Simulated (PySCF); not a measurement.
# 1,1,1,3,3-pentafluoropropane (C₃H₃F₅): core binding energies at several levels of theory, part 2 of 3

PySCF 2.14.0. Atoms count from 0. Earlier steps stand in the parts before.

## Step 6: Core holes by ΔSCF: PBE, X2C

The job: settings as JSON, then the geometry in Å.

```
{"job": {"kind": "xps", "xc": "PBE"}, "charge": 0, "multiplicity": 1}
F      1.349268     1.084747     1.671595
C      1.013196     0.123640     0.785312
F      2.030511    -0.012022    -0.088113
C     -0.247118     0.544180     0.064270
C     -0.844553    -0.536398    -0.800927
F     -1.974461    -0.113735    -1.370502
F     -1.138767    -1.622441    -0.073126
F     -0.016853    -0.919605    -1.770989
H      0.892806    -0.829279     1.329376
H     -0.024076     1.419919    -0.561944
H     -1.001201     0.833913     0.809141
```

Level: delta-SCF UKS PBE, pcX-2 on the ionised atom, pcseg-1 elsewhere, spin-free X2C.

Log:

```text
ground state, core basis on atom 0 (F), 158 functions
  cycle   1  E = -614.99623544  |g| = 9.89e-01
  cycle   2  E = -614.58338440  |g| = 1.91e+00
  cycle   3  E = -615.15408213  |g| = 1.30e-01
  cycle   4  E = -615.15704825  |g| = 6.35e-02
  cycle   5  E = -615.15782811  |g| = 1.43e-02
  cycle   6  E = -615.15785626  |g| = 6.25e-03
  cycle   7  E = -615.15786266  |g| = 8.27e-04
  cycle   8  E = -615.15786258  |g| = 2.67e-04
  E(ground) = -615.15730936 Eh
hole in F 1s of atom 0
  cycle   1  E = -588.81263797  |g| = 2.61e+00
  cycle   2  E = -588.17220593  |g| = 2.55e+00
  cycle   3  E = -589.50913462  |g| = 7.26e-01
  cycle   4  E = -589.59487859  |g| = 5.80e-01
  cycle   5  E = -589.70233178  |g| = 1.18e-01
  cycle   6  E = -589.70695492  |g| = 3.92e-02
  cycle   7  E = -589.70751297  |g| = 9.75e-03
  cycle   8  E = -589.70754222  |g| = 3.25e-03
  cycle   9  E = -589.70754675  |g| = 8.42e-04
  cycle  10  E = -589.70754698  |g| = 1.63e-04
  E(ion) = -589.70713026 Eh   <S^2> = 0.7544   hole on atom = 1.000   binding energy = 692.535 eV
ground state, core basis on atom 1 (C), 158 functions
  cycle   1  E = -615.11448451  |g| = 1.06e-01
  cycle   2  E = -615.11189490  |g| = 1.48e-01
  cycle   3  E = -615.11533213  |g| = 2.81e-02
  cycle   4  E = -615.11545229  |g| = 7.67e-03
  cycle   5  E = -615.11546284  |g| = 9.96e-04
  cycle   6  E = -615.11546234  |g| = 3.37e-04
  E(ground) = -615.11559351 Eh
hole in C 1s of atom 1
  cycle   1  E = -603.73493461  |g| = 1.52e+00
  cycle   2  E = -596.99399651  |g| = 3.68e+00
  cycle   3  E = -603.81355884  |g| = 1.12e+00
  cycle   4  E = -604.17422066  |g| = 5.16e-01
  cycle   5  E = -604.25122647  |g| = 2.07e-01
  cycle   6  E = -604.26336141  |g| = 7.02e-02
  cycle   7  E = -604.26481220  |g| = 2.63e-02
  cycle   8  E = -604.26505182  |g| = 6.92e-03
  cycle   9  E = -604.26506609  |g| = 4.00e-03
  cycle  10  E = -604.26507113  |g| = 6.66e-04
  cycle  11  E = -604.26507120  |g| = 3.08e-04
  E(ion) = -604.26514054 Eh   <S^2> = 0.7620   hole on atom = 1.000   binding energy = 295.256 eV
ground state, core basis on atom 3 (C), 158 functions
  cycle   1  E = -615.10938578  |g| = 7.43e-02
  cycle   2  E = -615.10930769  |g| = 2.96e-02
  cycle   3  E = -615.10925643  |g| = 3.42e-02
  cycle   4  E = -615.10947358  |g| = 4.17e-03
  cycle   5  E = -615.10947583  |g| = 8.87e-04
  cycle   6  E = -615.10947605  |g| = 2.21e-04
  E(ground) = -615.10933856 Eh
hole in C 1s of atom 3
  cycle   1  E = -603.85407366  |g| = 1.53e+00
  cycle   2  E = -602.73817377  |g| = 2.17e+00
  cycle   3  E = -604.30579728  |g| = 5.12e-01
  cycle   4  E = -604.35646857  |g| = 3.60e-01
  cycle   5  E = -604.39651540  |g| = 5.03e-02
  cycle   6  E = -604.39744694  |g| = 1.43e-02
  cycle   7  E = -604.39752075  |g| = 4.37e-03
  cycle   8  E = -604.39752599  |g| = 1.78e-03
  cycle   9  E = -604.39752657  |g| = 3.41e-04
  E(ion) = -604.39732244 Eh   <S^2> = 0.7600   hole on atom = 1.000   binding energy = 291.489 eV
ground state, core basis on atom 4 (C), 158 functions
  cycle   1  E = -615.11941235  |g| = 8.48e-02
  cycle   2  E = -615.11881471  |g| = 7.42e-02
  cycle   3  E = -615.11957054  |g| = 3.72e-02
  cycle   4  E = -615.11978992  |g| = 8.19e-03
  cycle   5  E = -615.11980098  |g| = 9.37e-04
  cycle   6  E = -615.11980346  |g| = 3.12e-04
  E(ground) = -615.11952492 Eh
hole in C 1s of atom 4
  cycle   1  E = -603.66177554  |g| = 1.52e+00
  cycle   2  E = -591.55127899  |g| = 4.66e+00
  cycle   3  E = -603.66479787  |g| = 1.22e+00
  cycle   4  E = -604.06489029  |g| = 6.07e-01
  cycle   5  E = -604.17290526  |g| = 1.92e-01
  cycle   6  E = -604.18422781  |g| = 5.74e-02
  cycle   7  E = -604.18519500  |g| = 2.62e-02
  cycle   8  E = -604.18541809  |g| = 7.35e-03
  cycle   9  E = -604.18543682  |g| = 3.38e-03
  cycle  10  E = -604.18544193  |g| = 8.62e-04
  cycle  11  E = -604.18544075  |g| = 3.34e-04
  E(ion) = -604.18517441 Eh   <S^2> = 0.7618   hole on atom = 1.000   binding energy = 297.539 eV
ground state, core basis on atom 5 (F), 158 functions
  cycle   1  E = -615.15680609  |g| = 1.40e-01
  cycle   2  E = -615.15602522  |g| = 8.71e-02
  cycle   3  E = -615.15600994  |g| = 8.82e-02
  cycle   4  E = -615.15710624  |g| = 5.02e-03
  cycle   5  E = -615.15710949  |g| = 1.62e-03
  cycle   6  E = -615.15711057  |g| = 1.95e-04
  E(ground) = -615.15687604 Eh
hole in F 1s of atom 5
  cycle   1  E = -588.79303935  |g| = 2.61e+00
  cycle   2  E = -587.24146206  |g| = 2.83e+00
  cycle   3  E = -589.21710653  |g| = 1.05e+00
  cycle   4  E = -589.61982073  |g| = 4.65e-01
  cycle   5  E = -589.67207102  |g| = 2.03e-01
  cycle   6  E = -589.68490236  |g| = 5.51e-02
  cycle   7  E = -589.68599389  |g| = 7.33e-03
  cycle   8  E = -589.68600947  |g| = 4.06e-03
  cycle   9  E = -589.68601352  |g| = 9.62e-04
  cycle  10  E = -589.68601421  |g| = 2.08e-04
  E(ion) = -589.68590294 Eh   <S^2> = 0.7544   hole on atom = 1.000   binding energy = 693.100 eV
```

Run time: 27 s. Hardware: 1 thread of Intel Xeon Platinum 8259CL at 2.50GHz, shared host; peak memory 0.63 GiB.

Binding energies by hole, beside the orbital energy of the ground state; the difference holds orbital relaxation and, for a density functional, its self-interaction error:

```
     hole  stands for              environment  ΔSCF (eV)  −ε (eV)   ⟨S²⟩
F1s on F0      F0, F2  fluorine of a CF2 group     692.53    661.3  0.754
C1s on C1          C1     sp3 CH bonded to 2 F     295.26    273.8  0.762
C1s on C3          C3                  sp3 CH2     291.49    270.4  0.760
C1s on C4          C4               CF3 carbon     297.54    275.9  0.762
F1s on F5  F5, F6, F7  fluorine of a CF3 group     693.10    661.8  0.754
```

Each hole run stands for the others of its class of like atoms.

## Step 7: Core holes by ΔSCF: HF, X2C

The job, as its differences from that of step 6:

```diff
@@ -1,2 +1,2 @@
-{"job": {"kind": "xps", "xc": "PBE"}, "charge": 0, "multiplicity": 1}
+{"job": {"kind": "xps", "xc": "HF"}, "charge": 0, "multiplicity": 1}
 F      1.349268     1.084747     1.671595
```

Level: delta-SCF UKS HF, pcX-2 on the ionised atom, pcseg-1 elsewhere, spin-free X2C.

Log:

```text
ground state, core basis on atom 0 (F), 158 functions
  cycle   1  E = -612.64643742  |g| = 1.14e+00
  cycle   2  E = -612.83864326  |g| = 6.96e-01
  cycle   3  E = -612.91715868  |g| = 8.18e-02
  cycle   4  E = -612.91907076  |g| = 2.50e-02
  cycle   5  E = -612.91928227  |g| = 4.51e-03
  cycle   6  E = -612.91929169  |g| = 1.50e-03
  cycle   7  E = -612.91929238  |g| = 5.09e-04
  cycle   8  E = -612.91929247  |g| = 1.22e-04
  E(ground) = -612.91929247 Eh
hole in F 1s of atom 0
  cycle   1  E = -586.56573983  |g| = 2.56e+00
  cycle   2  E = -587.22678863  |g| = 1.16e+00
  cycle   3  E = -587.44527948  |g| = 8.91e-02
  cycle   4  E = -587.44726773  |g| = 2.45e-02
  cycle   5  E = -587.44751935  |g| = 1.20e-02
  cycle   6  E = -587.44760856  |g| = 3.75e-03
  cycle   7  E = -587.44761930  |g| = 1.13e-03
  cycle   8  E = -587.44762051  |g| = 4.25e-04
  E(ion) = -587.44762051 Eh   <S^2> = 0.7614   hole on atom = 1.000   binding energy = 693.119 eV
ground state, core basis on atom 1 (C), 158 functions
  cycle   1  E = -612.87589738  |g| = 6.50e-02
  cycle   2  E = -612.87633873  |g| = 3.69e-02
  cycle   3  E = -612.87654129  |g| = 3.67e-03
  cycle   4  E = -612.87654469  |g| = 6.36e-04
  cycle   5  E = -612.87654487  |g| = 2.94e-04
  E(ground) = -612.87654487 Eh
hole in C 1s of atom 1
  cycle   1  E = -601.43729955  |g| = 1.48e+00
  cycle   2  E = -601.74855733  |g| = 8.38e-01
  cycle   3  E = -601.95242569  |g| = 1.77e-01
  cycle   4  E = -601.96315333  |g| = 4.64e-02
  cycle   5  E = -601.96433121  |g| = 2.05e-02
  cycle   6  E = -601.96504451  |g| = 1.33e-02
  cycle   7  E = -601.96556019  |g| = 6.60e-03
  cycle   8  E = -601.96568887  |g| = 2.87e-03
  cycle   9  E = -601.96570523  |g| = 1.34e-03
  cycle  10  E = -601.96570821  |g| = 6.73e-04
  cycle  11  E = -601.96570912  |g| = 2.18e-04
  E(ion) = -601.96570912 Eh   <S^2> = 0.8050   hole on atom = 1.000   binding energy = 296.899 eV
ground state, core basis on atom 3 (C), 158 functions
  cycle   1  E = -612.86964135  |g| = 3.03e-02
  cycle   2  E = -612.86977189  |g| = 5.56e-03
  cycle   3  E = -612.86977919  |g| = 2.27e-03
  cycle   4  E = -612.86978029  |g| = 5.32e-04
  cycle   5  E = -612.86978039  |g| = 2.08e-04
  E(ground) = -612.86978039 Eh
hole in C 1s of atom 3
  cycle   1  E = -601.57326262  |g| = 1.50e+00
  cycle   2  E = -601.93524495  |g| = 7.35e-01
  cycle   3  E = -602.10633205  |g| = 1.14e-01
  cycle   4  E = -602.11111485  |g| = 3.31e-02
  cycle   5  E = -602.11169205  |g| = 1.59e-02
  cycle   6  E = -602.11209750  |g| = 8.39e-03
  cycle   7  E = -602.11226094  |g| = 2.80e-03
  cycle   8  E = -602.11227731  |g| = 7.34e-04
  cycle   9  E = -602.11227816  |g| = 2.23e-04
  E(ion) = -602.11227816 Eh   <S^2> = 0.7822   hole on atom = 1.000   binding energy = 292.727 eV
ground state, core basis on atom 4 (C), 158 functions
  cycle   1  E = -612.88191610  |g| = 4.50e-02
  cycle   2  E = -612.88217268  |g| = 1.28e-02
  cycle   3  E = -612.88219642  |g| = 5.05e-03
  cycle   4  E = -612.88220109  |g| = 7.94e-04
  cycle   5  E = -612.88220128  |g| = 2.73e-04
  E(ground) = -612.88220128 Eh
hole in C 1s of atom 4
  cycle   1  E = -601.34993797  |g| = 1.48e+00
  cycle   2  E = -601.62208267  |g| = 9.08e-01
  cycle   3  E = -601.85424144  |g| = 1.96e-01
  cycle   4  E = -601.86761281  |g| = 4.54e-02
  cycle   5  E = -601.86891627  |g| = 2.21e-02
  cycle   6  E = -601.86971147  |g| = 1.42e-02
  cycle   7  E = -601.87028485  |g| = 7.49e-03
  cycle   8  E = -601.87045486  |g| = 2.87e-03
  cycle   9  E = -601.87047052  |g| = 1.00e-03
  cycle  10  E = -601.87047173  |g| = 4.93e-04
  E(ion) = -601.87047173 Eh   <S^2> = 0.8089   hole on atom = 1.000   binding energy = 299.644 eV
ground state, core basis on atom 5 (F), 158 functions
  cycle   1  E = -612.91962549  |g| = 4.14e-02
  cycle   2  E = -612.91974326  |g| = 1.01e-02
  cycle   3  E = -612.91975603  |g| = 5.03e-03
  cycle   4  E = -612.91975959  |g| = 6.43e-04
  cycle   5  E = -612.91975977  |g| = 1.96e-04
  E(ground) = -612.91975977 Eh
hole in F 1s of atom 5
  cycle   1  E = -586.54148534  |g| = 2.56e+00
  cycle   2  E = -587.19873492  |g| = 1.16e+00
  cycle   3  E = -587.41662791  |g| = 9.32e-02
  cycle   4  E = -587.41878323  |g| = 2.77e-02
  cycle   5  E = -587.41908051  |g| = 1.23e-02
  cycle   6  E = -587.41917883  |g| = 3.80e-03
  cycle   7  E = -587.41919006  |g| = 1.16e-03
  cycle   8  E = -587.41919143  |g| = 4.53e-04
  E(ion) = -587.41919143 Eh   <S^2> = 0.7613   hole on atom = 1.000   binding energy = 693.906 eV
```

Run time: 41 s. Hardware: 1 thread of Intel Xeon Platinum 8259CL at 2.50GHz, shared host; peak memory 0.63 GiB.

The holes in one table. −ε is the ground-state orbital energy:

```
     hole  stands for              environment  ΔSCF (eV)  −ε (eV)   ⟨S²⟩
F1s on F0      F0, F2  fluorine of a CF2 group     693.12    717.1  0.761
C1s on C1          C1     sp3 CH bonded to 2 F     296.90    311.3  0.805
C1s on C3          C3                  sp3 CH2     292.73    307.4  0.782
C1s on C4          C4               CF3 carbon     299.64    313.8  0.809
F1s on F5  F5, F6, F7  fluorine of a CF3 group     693.91    717.8  0.761
```

Each hole run stands for the others of its class of like atoms.

## Step 8: Core holes by ΔSCF: SCAN, X2C

The job, as its differences from that of step 7:

```diff
@@ -1,2 +1,2 @@
-{"job": {"kind": "xps", "xc": "HF"}, "charge": 0, "multiplicity": 1}
+{"job": {"kind": "xps", "basis": "pcX-1"}, "charge": 0, "multiplicity": 1}
 F      1.349268     1.084747     1.671595
```

Level: delta-SCF UKS SCAN, pcX-1 on the ionised atom, pcseg-1 elsewhere, spin-free X2C.

Log:

```text
ground state, core basis on atom 0 (F), 137 functions
  cycle   1  E = -615.37583506  |g| = 1.02e+00
  cycle   2  E = -615.07090365  |g| = 1.74e+00
  cycle   3  E = -615.53833834  |g| = 1.14e-01
  cycle   4  E = -615.54077904  |g| = 4.89e-02
  cycle   5  E = -615.54131802  |g| = 8.95e-03
  cycle   6  E = -615.54132451  |g| = 5.76e-03
  cycle   7  E = -615.54132961  |g| = 1.19e-03
  cycle   8  E = -615.54132947  |g| = 3.62e-04
  E(ground) = -615.53136705 Eh
hole in F 1s of atom 0
  cycle   1  E = -589.16857382  |g| = 2.57e+00
  cycle   2  E = -588.93899573  |g| = 2.19e+00
  cycle   3  E = -589.91891097  |g| = 5.70e-01
  cycle   4  E = -589.96861944  |g| = 4.37e-01
  cycle   5  E = -590.03057651  |g| = 6.15e-02
  cycle   6  E = -590.03174289  |g| = 2.37e-02
  cycle   7  E = -590.03197718  |g| = 5.09e-03
  cycle   8  E = -590.03198276  |g| = 2.67e-03
  cycle   9  E = -590.03198560  |g| = 7.23e-04
  cycle  10  E = -590.03198687  |g| = 1.96e-04
  E(ion) = -590.02937322 Eh   <S^2> = 0.7564   hole on atom = 1.000   binding energy = 693.945 eV
ground state, core basis on atom 1 (C), 137 functions
  cycle   1  E = -615.54126540  |g| = 3.96e-02
  cycle   2  E = -615.54106529  |g| = 5.02e-02
  cycle   3  E = -615.54150937  |g| = 9.63e-03
  cycle   4  E = -615.54152032  |g| = 3.87e-03
  cycle   5  E = -615.54152371  |g| = 4.80e-04
  E(ground) = -615.52977814 Eh
hole in C 1s of atom 1
  cycle   1  E = -604.11315697  |g| = 1.50e+00
  cycle   2  E = -600.29790784  |g| = 2.94e+00
  cycle   3  E = -604.39472985  |g| = 8.24e-01
  cycle   4  E = -604.58806264  |g| = 4.09e-01
  cycle   5  E = -604.63706858  |g| = 1.53e-01
  cycle   6  E = -604.64405425  |g| = 4.71e-02
  cycle   7  E = -604.64467830  |g| = 1.86e-02
  cycle   8  E = -604.64479474  |g| = 5.51e-03
  cycle   9  E = -604.64480672  |g| = 2.75e-03
  cycle  10  E = -604.64481183  |g| = 1.50e-03
  cycle  11  E = -604.64481332  |g| = 4.45e-04
  E(ion) = -604.63607416 Eh   <S^2> = 0.7712   hole on atom = 1.000   binding energy = 296.433 eV
ground state, core basis on atom 3 (C), 137 functions
  cycle   1  E = -615.54374449  |g| = 4.78e-02
  cycle   2  E = -615.54345264  |g| = 5.94e-02
  cycle   3  E = -615.54420767  |g| = 6.55e-03
  cycle   4  E = -615.54421232  |g| = 4.25e-03
  cycle   5  E = -615.54421398  |g| = 5.19e-04
  cycle   6  E = -615.54421407  |g| = 2.17e-04
  E(ground) = -615.53317947 Eh
hole in C 1s of atom 3
  cycle   1  E = -604.24637832  |g| = 1.51e+00
  cycle   2  E = -603.52184595  |g| = 1.88e+00
  cycle   3  E = -604.71719168  |g| = 4.69e-01
  cycle   4  E = -604.76806317  |g| = 2.81e-01
  cycle   5  E = -604.79242303  |g| = 4.22e-02
  cycle   6  E = -604.79300932  |g| = 1.29e-02
  cycle   7  E = -604.79307300  |g| = 4.88e-03
  cycle   8  E = -604.79308095  |g| = 2.76e-03
  cycle   9  E = -604.79308561  |g| = 7.46e-04
  cycle  10  E = -604.79308709  |g| = 5.99e-04
  cycle  11  E = -604.79308654  |g| = 2.06e-04
  E(ion) = -604.78380381 Eh   <S^2> = 0.7670   hole on atom = 1.000   binding energy = 292.505 eV
ground state, core basis on atom 4 (C), 137 functions
  cycle   1  E = -615.54136114  |g| = 4.49e-02
  cycle   2  E = -615.54109013  |g| = 5.61e-02
  cycle   3  E = -615.54176003  |g| = 5.83e-03
  cycle   4  E = -615.54176102  |g| = 4.24e-03
  cycle   5  E = -615.54176291  |g| = 3.49e-04
  E(ground) = -615.52929486 Eh
hole in C 1s of atom 4
  cycle   1  E = -604.03017164  |g| = 1.50e+00
  cycle   2  E = -595.33668252  |g| = 4.00e+00
  cycle   3  E = -604.16568471  |g| = 1.03e+00
  cycle   4  E = -604.47116833  |g| = 4.97e-01
  cycle   5  E = -604.54510280  |g| = 1.65e-01
  cycle   6  E = -604.55308861  |g| = 5.25e-02
  cycle   7  E = -604.55391483  |g| = 2.07e-02
  cycle   8  E = -604.55405481  |g| = 6.47e-03
  cycle   9  E = -604.55407341  |g| = 2.79e-03
  cycle  10  E = -604.55407605  |g| = 1.79e-03
  cycle  11  E = -604.55407803  |g| = 6.19e-04
  cycle  12  E = -604.55407675  |g| = 3.22e-04
  E(ion) = -604.54541890 Eh   <S^2> = 0.7714   hole on atom = 1.000   binding energy = 298.886 eV
ground state, core basis on atom 5 (F), 137 functions
  cycle   1  E = -615.54182251  |g| = 4.57e-02
  cycle   2  E = -615.54159157  |g| = 5.16e-02
  cycle   3  E = -615.54206802  |g| = 1.23e-02
  cycle   4  E = -615.54208754  |g| = 4.28e-03
  cycle   5  E = -615.54208868  |g| = 6.82e-04
  cycle   6  E = -615.54209111  |g| = 2.22e-04
  E(ground) = -615.53221934 Eh
hole in F 1s of atom 5
  cycle   1  E = -589.14438905  |g| = 2.57e+00
  cycle   2  E = -588.48217448  |g| = 2.38e+00
  cycle   3  E = -589.76809813  |g| = 7.71e-01
  cycle   4  E = -589.95555094  |g| = 4.06e-01
  cycle   5  E = -590.00377041  |g| = 1.17e-01
  cycle   6  E = -590.00800891  |g| = 3.31e-02
  cycle   7  E = -590.00842889  |g| = 4.38e-03
  cycle   8  E = -590.00843130  |g| = 3.63e-03
  cycle   9  E = -590.00843629  |g| = 7.54e-04
  cycle  10  E = -590.00843527  |g| = 2.42e-04
  E(ion) = -590.00617147 Eh   <S^2> = 0.7567   hole on atom = 1.000   binding energy = 694.599 eV
```

Wall time 42 s (1 thread of Intel Xeon Platinum 8259CL at 2.50GHz, shared host); peak memory 0.63 GiB.

Binding energies by hole, beside the orbital energy of the ground state; the difference holds orbital relaxation and, for a density functional, its self-interaction error:

```
     hole  stands for              environment  ΔSCF (eV)  −ε (eV)   ⟨S²⟩
F1s on F0      F0, F2  fluorine of a CF2 group     693.94    667.1  0.756
C1s on C1          C1     sp3 CH bonded to 2 F     296.43    278.6  0.771
C1s on C3          C3                  sp3 CH2     292.51    275.1  0.767
C1s on C4          C4               CF3 carbon     298.89    280.9  0.771
F1s on F5  F5, F6, F7  fluorine of a CF3 group     694.60    667.8  0.757
```

Each hole run stands for the others of its class of like atoms.

(Part 2 of 3 ends here.)
